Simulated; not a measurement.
# TiW2C3: from a guess to a relaxed structure, part 2 of 2

Aim: relax a trial structure of TiW2C3 and see where it ends.

DFT PBE, scalar-relativistic, plane waves, PAW. Earlier steps stand in the parts before.

### Step 4. Spin check on a coarse mesh

Input file input.yaml:

```yaml
crystal:
  lattice:
    - [2.9500285849, 0.0, 0.0]
    - [-1.4750142925, 2.5547996964, 0.0]
    - [0.0, 0.0, 8.4366515157]
  atoms:
    - { symbol: Ti, position: [0.0, 0.0, 0.0], spin: 1.0 }
    - { symbol: W, position: [0.0, 0.0, 0.6686853604] }
    - { symbol: W, position: [0.0, 0.0, 0.3313146396] }
    - { symbol: C, position: [0.6666666667, 0.3333333333, 0.8282935413] }
    - { symbol: C, position: [0.6666666667, 0.3333333333, 0.1717064587] }
    - { symbol: C, position: [0.6666666667, 0.3333333333, 0.5] }
basis:
  ecutwfc: 420
kpoints:
  mp_grid: { grid: [6, 6, 2] }
hamiltonian:
  xc: pbe
scf:
  occupations: { method: gaussian, width: 0.1 }
  lower_state_search: "off"
output:
  forces: true
  stress: true
  eigenvalues: true
  populations: true
magnetization:
  spin_polarized: true
```

On the command line:

```
> dft run input.yaml --threads 1 --pin off --max-ram 2560MiB --backend cpu --events-out ev --progress --plain --runs-dir out
```

The log of the run, shortened:

```text
[...]
SCF converged after 16 iterations
Magnetization: 0.5024 μB (26.2512 up, 25.7488 down)
Absolute magnetization: 0.6066 μB (∫|ρ↑−ρ↓|, with the PAW one-centre terms)
Spin contamination: 0.0294 ħ² per cell (⟨S²⟩ above its minimum at these occupations)
Per-site moments (μB) at R_I (Å): [(0.29850371549521576, 0.9223237427653405), (0.009375338106238272, 0.8956200168439743), (0.009375338106238246, 0.8956200168439745), (-0.018840898050636577, 0.8956200168439743), (-0.018840898050636636, 0.8956200168439745), (-0.006972014994542006, [...]
Free energy (F): -24023.051598 eV
[...]
E sigma→0 (E₀):  -24023.046270 eV
Entropy (-TS):   -0.010656 eV (-1.776 meV/atom)
Fermi energy:    17.875012 eV
[...]
--- Forces (eV/Å), atoms counted from 1 ---
  atom   1  Ti     0.00000000     0.00000000     0.00000000
  atom   2  W      0.00000000     0.00000000    -0.03251390
  atom   3  W      0.00000000     0.00000000     0.03251390
  atom   4  C      0.00000000     0.00000000    -0.05532128
  atom   5  C      0.00000000     0.00000000     0.05532128
  atom   6  C      0.00000000     0.00000000     0.00000000
[...]
--- Stress (GPa, compression-positive) ---
       -0.531965       0.000000       0.000000
        0.000000      -0.531965       0.000000
        0.000000       0.000000       0.616648
  P = ⅓ Tr σ = -0.1491 GPa (-1.491 kbar)
--- Band table (eV; the first three rows and the last of 28) ---
[...]
--- Löwdin populations: 6 sites ---
  site symbol       q [e]    m [muB]
     0     Ti     11.1848     0.5057
     1      W     13.1815     0.0207
     2      W     13.1815     0.0207
     3      C      4.7558    -0.0237
     4      C      4.7558    -0.0237
     5      C      4.7279    -0.0114
  spilling = 0.004089 (of n_electrons = 52.000000)
```

Run time: 4.8 s. Hardware: 1 thread of Intel Xeon 6975P-C (Granite Rapids), shared host; peak memory 0.37 GiB.

Per atom:

| atom | moment in the atom's sphere (μB) | Löwdin electrons |
| --- | --- | --- |
| Ti1 | 0.30 | 11.18 |
| W2 | 0.01 | 13.18 |
| W3 | 0.01 | 13.18 |
| C4 | -0.02 | 4.76 |
| C5 | -0.02 | 4.76 |
| C6 | -0.01 | 4.73 |

The Löwdin counts miss 0.21 of the 52 electrons, which the atomic orbitals do not span, so they are no charges.

The same cell is solved with trial moments on Ti. The largest site moment that stays is 0.30 μB and the cell's total 0.50 μB. The workflow keeps spin only above 0.25 μB on a site, so spin is kept from here on.

### Step 5. Relaxation on the finer mesh

The end of the coarse run is made exact in the group found at a tolerance of 0.06 Å and reduced to its primitive cell.

input.yaml: that of step 4 with these lines changed.

```diff
@@ -6,3 +6,3 @@
   atoms:
-    - { symbol: Ti, position: [0.0, 0.0, 0.0], spin: 1.0 }
+    - { symbol: Ti, position: [0.0, 0.0, 0.0], spin: 0.33 }
     - { symbol: W, position: [0.0, 0.0, 0.6686853604] }
@@ -15,3 +15,3 @@
 kpoints:
-  mp_grid: { grid: [6, 6, 2] }
+  mp_grid: { grid: [12, 12, 6] }
 hamiltonian:
@@ -20,3 +20,2 @@
   occupations: { method: gaussian, width: 0.1 }
-  lower_state_search: "off"
 output:
@@ -26,3 +25,12 @@
   populations: true
+  write_density: true
+  write_potential: true
+  elf: true
+  volumetric_format: npy
 magnetization:
   spin_polarized: true
+relax:
+  adjacent_minimum: "off"
+  f_tol: 0.01
+  max_steps: 80
+  cell: { stress_tol: 0.05 }
```

On the command line:

```
> dft run input.yaml --threads 1 --pin off --max-ram 2560MiB --backend cpu --events-out ev --progress --plain --runs-dir out
```

The log of the run, shortened:

```text
Warning: RAYON_NUM_THREADS=1 ignored (pool sized by the plan → 1); use --threads N
[...]
[... 5 set-up lines as earlier in the session ...]
[...]
Crystal: 6 atoms, lattice volume = 63.585 Å³
Basis set: ecut = 420 eV, 1229 PW (Γ), exchange–correlation on 40×40×120 points (8 copies of the dense FFT grid, shifted against one another)
Bands: 33, of which v1, the nominal top of the filled ones, is band 26 counted from 1 (25 counted from 0)
[... 1 set-up line as earlier in the session ...]
Space group: P-6m2 (ITA 187), of the structure as read, at distance tolerance 4.0e-5 Å
[...]
  cell:  # Å, volume = 63.5741 Å³
    - [2.947854161402607, 2.884626242540969e-11, 0.0]
    - [-1.473927080726285, 2.5529165904119075, 0.0]
    - [0.0, 0.0, 8.447684424451042]
  atoms:
    - { symbol: Ti, position: [-2.7755575615628914e-17, -5.025650986200433e-35, 0.0] }
    - { symbol: W, position: [-2.7755575615628914e-17, 5.025735046171672e-35, 0.6688077748109726] }
    - { symbol: W, position: [-2.7755575615628914e-17, -1.5076871010667106e-34, 0.33119222518902736] }
    - { symbol: C, position: [0.6666666666666665, 0.3333333333333333, 0.8281480865650768] }
    - { symbol: C, position: [0.6666666666666665, 0.3333333333333333, 0.17185191343492318] }
    - { symbol: C, position: [0.6666666666666665, 0.3333333333333333, 0.5] }
--- Löwdin populations: 6 sites ---
  site symbol       q [e]    m [muB]
     0     Ti     11.1867     0.4966
     1      W     13.1745     0.0334
     2      W     13.1745     0.0334
     3      C      4.7564    -0.0162
     4      C      4.7564    -0.0162
     5      C      4.7355    -0.0023
  spilling = 0.004154 (of n_electrons = 52.000000)
```

Wall time 1.8 min (1 thread of Intel Xeon 6975P-C (Granite Rapids), shared host); peak memory 0.59 GiB.

The steps of the relaxation:

| step | energy from step 1 (eV/cell) | largest force component (eV/Å) | pressure (GPa) | volume (Å³) |
| --- | --- | --- | --- | --- |
| 1 | 0.0000 | 0.0538 | 0.02 | 63.58 |
| 2 | 0.0008 | 0.0281 | 0.14 | 63.52 |
| 3 | -0.0004 | 0.0138 | 0.00 | 63.57 |
| 4 | -0.0004 | 0.0020 | 0.03 | 63.57 |
| 5 | -0.0004 | 0.0020 | 0.03 | 63.57 |

Step 1 is the start. Step 5 repeats the geometry before it on a plane-wave basis chosen anew for that cell, so its energy need not be comparable with the rows above. Step 2 was tried and not accepted.

|  | before | after | change |
| --- | --- | --- | --- |
| a (Å) | 2.950 | 2.948 | -0.1 % |
| b (Å) | 2.950 | 2.948 | -0.1 % |
| c (Å) | 8.437 | 8.448 | +0.1 % |
| volume (Å³/atom) | 10.60 | 10.60 | 0.0 % |
| shortest distance (Å) | 2.171 | 2.170 | -0.1 % |
| space group (0.01 Å) | P-6m2 | P-6m2 | same |

The run keeps the 12 symmetry operations of the start, so it could not have lowered the symmetry.

By site:

| atom | moment in the atom's sphere (μB) | Löwdin electrons |
| --- | --- | --- |
| Ti1 | 0.29 | 11.19 |
| W2 | 0.02 | 13.17 |
| W3 | 0.02 | 13.17 |
| C4 | -0.01 | 4.76 |
| C5 | -0.01 | 4.76 |
| C6 | 0.00 | 4.74 |

The Löwdin counts miss 0.22 of the 52 electrons, which the atomic orbitals do not span, so they are no charges.

Density in a lattice plane of the grid's cell (edges 2.95 and 8.45 Å, at 0.000 of the third edge), which holds Ti and W.

Ten even steps from ' ' (0.18 e/Å³) to '@' (10.17 e/Å³):
```
**==          ==
                
                
                
::..          ..
====..      ..==
==++::      ::++
--::          ::
                
                
                
--::          ::
==++::      ::++
====..      ..==
::..          ..
                
                
                
**==          ==
@@##..      ..##
```
Columns run along the first of these edges and rows up along the second, over one cell in 8 and 20 even steps from the bottom left corner. Atoms in the plane (fractional): Ti at (1.00, 0.00), W at (1.00, 0.67), W at (1.00, 0.33).

ELF in the same plane.

Values, 12 rows by 6 columns:
```
0.49 0.28 0.24 0.53 0.24 0.28
0.27 0.38 0.64 0.69 0.64 0.38
0.66 0.42 0.28 0.52 0.28 0.42
0.02 0.66 0.26 0.31 0.26 0.66
0.64 0.38 0.26 0.49 0.26 0.38
0.29 0.37 0.61 0.65 0.61 0.37
0.64 0.38 0.26 0.49 0.26 0.38
0.02 0.66 0.26 0.31 0.26 0.66
0.66 0.42 0.28 0.52 0.28 0.42
0.27 0.38 0.64 0.69 0.64 0.38
0.49 0.28 0.24 0.53 0.24 0.28
0.00 0.57 0.13 0.17 0.13 0.57
```
Columns run along the first of these edges and rows up along the second, over one cell in 6 and 12 even steps from the bottom left corner. Atoms in the plane (fractional): Ti at (1.00, 0.00), W at (1.00, 0.67), W at (1.00, 0.33).

Both are smooth fields of the valence electrons: close to the nuclei they are not physical.

Spin density (up less down) in a lattice plane of the grid's cell (edges 2.95 and 8.45 Å, at 0.000 of the third edge), which holds Ti and W.

Values in e/Å³, 12 rows by 6 columns:
```
0.09 0.02 0.01 0.01 0.01 0.02
0.01 0.00 0.00 0.00 0.00 0.00
0.00 0.00 0.00 0.00 0.00 0.00
0.00 0.01 0.00 0.00 0.00 0.01
0.00 0.00 0.00 0.00 0.00 0.00
0.00 0.00 0.00 0.00 0.00 0.00
0.00 0.00 0.00 0.00 0.00 0.00
0.00 0.01 0.00 0.00 0.00 0.01
0.00 0.00 0.00 0.00 0.00 0.00
0.01 0.00 0.00 0.00 0.00 0.00
0.09 0.02 0.01 0.01 0.01 0.02
0.31 0.17 0.05 0.04 0.05 0.17
```
Columns run along the first of these edges and rows up along the second, over one cell in 6 and 12 even steps from the bottom left corner. Atoms in the plane (fractional): Ti at (1.00, 0.00), W at (1.00, 0.67), W at (1.00, 0.33).

The highest ELF values outside the cores: 0.82 in the shell around C, 0.7 Å from C; 0.81 beside C, off the lines to its neighbours, 0.7 Å from C; 0.81 on the C–Ti line, 0.7 Å from C.

### Step 6. Results

This closing draws on all 2 parts. Changes of volume or cell count from the first structure of part 1.

| quantity | value |
| --- | --- |
| symmetry at the end (tolerance 0.05 Å) | space group P-6m2 (No. 187) |
| conventional cell | a = 2.948 Å, b = 2.948 Å, c = 8.448 Å, α = 90.00°, β = 90.00°, γ = 120.00° |
| volume | 10.60 Å³/atom |
| energy over the elements | -0.14 eV/atom |
| gap on the mesh | none (metal) |
| total moment | 0.54 μB/cell |

**Reading.** The space group P-6m2 (No. 187) is kept, and the volume per atom shrinks by 27.2 % from the first guess. It lies below the elements, which doesn't yet make it stable: competing phases were not computed in this session. No finished test with a distortion of lower symmetry is shown, so the end may be a saddle point. Spin-orbit coupling is left out for W. Other magnetic orders were not searched.
